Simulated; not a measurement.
# BaO: the cost of one run

Method: DFT PBE, scalar-relativistic, plane waves, PAW.

## (1) Starting point

The structure is hexagonal, space group P6_3/mmc (No. 194). Conventional cell: a = 3.819 Å, b = 3.819 Å, c = 6.654 Å, α = 90.00°, β = 90.00°, γ = 120.00°. Around Ba (site symmetry -6m2) lie 6 O at 2.76 Å. O (site symmetry -3m) has 6 Ba at 2.76 Å as nearest neighbours.

As a file:

```xyz
16
Lattice="3.8186 -6.6141 0.0000 7.6373 0.0000 0.0000 1.9093 -3.3070 6.6542" Properties=species:S:1:pos:R:3 pbc="T T T"
Ba    1.9093   -1.1023    1.6635
Ba    3.8186   -4.4094    1.6635
Ba    5.7280   -1.1023    1.6635
Ba    7.6373   -4.4094    1.6635
Ba    7.6373   -8.8188    4.9906
Ba    5.7280   -5.5117    4.9906
Ba   11.4559   -8.8188    4.9906
Ba    9.5466   -5.5117    4.9906
O     1.9093   -3.3070    3.3271
O     3.8186   -6.6141    3.3271
O     5.7280   -3.3070    3.3271
O     7.6373   -6.6141    3.3271
O     1.9093   -3.3070    0.0000
O     0.0000    0.0000    0.0000
O     5.7280   -3.3070    0.0000
O     3.8186    0.0000    0.0000
```

It goes back to an entry of the Materials Project, which need not be the stable form.

No relaxation comes first: the listed cell is the starting point.

## (2) The perfect supercell on the trajectory's mesh

input.yaml reads:

```yaml
crystal:
  lattice:
    - [3.8186334614, -6.6140671706, 0.0]
    - [7.6372669228, 0.0, 0.0]
    - [1.9093167307, -3.3070335853, 6.65419919]
  atoms:
    - { symbol: Ba, position: [0.0416666667, 0.1666666667, 0.25] }
    - { symbol: Ba, position: [0.5416666667, 0.1666666667, 0.25] }
    - { symbol: Ba, position: [0.0416666667, 0.6666666667, 0.25] }
    - { symbol: Ba, position: [0.5416666667, 0.6666666667, 0.25] }
    - { symbol: Ba, position: [0.9583333333, 0.3333333333, 0.75] }
    - { symbol: Ba, position: [0.4583333333, 0.3333333333, 0.75] }
    - { symbol: Ba, position: [0.9583333333, 0.8333333333, 0.75] }
    - { symbol: Ba, position: [0.4583333333, 0.8333333333, 0.75] }
    - { symbol: O, position: [0.25, 0.0, 0.5] }
    - { symbol: O, position: [0.75, 0.0, 0.5] }
    - { symbol: O, position: [0.25, 0.5, 0.5] }
    - { symbol: O, position: [0.75, 0.5, 0.5] }
    - { symbol: O, position: [0.5, 0.0, 0.0] }
    - { symbol: O, position: [0.0, 0.0, 0.0] }
    - { symbol: O, position: [0.5, 0.5, 0.0] }
    - { symbol: O, position: [0.0, 0.5, 0.0] }
  symmetry: { detect: false }
basis:
  ecutwfc: 420
kpoints:
  mp_grid: { grid: [2, 2, 2], shift: [0.5, 0.5, 0.5] }
hamiltonian:
  xc: pbe
scf:
  occupations: { method: gaussian, width: 0.1 }
output:
  forces: true
  stress: true
  eigenvalues: true
```

The run is started by

```sh
$ dft run input.yaml --threads 4 --pin off --max-ram 5120MiB --backend cpu --events-out ev --progress --plain --runs-dir out
```

Q: Estimate wall time and peak memory on 4 threads of Arm Neoverse V2, shared host.

About 2.8 s, with a peak of 0.78 GiB.
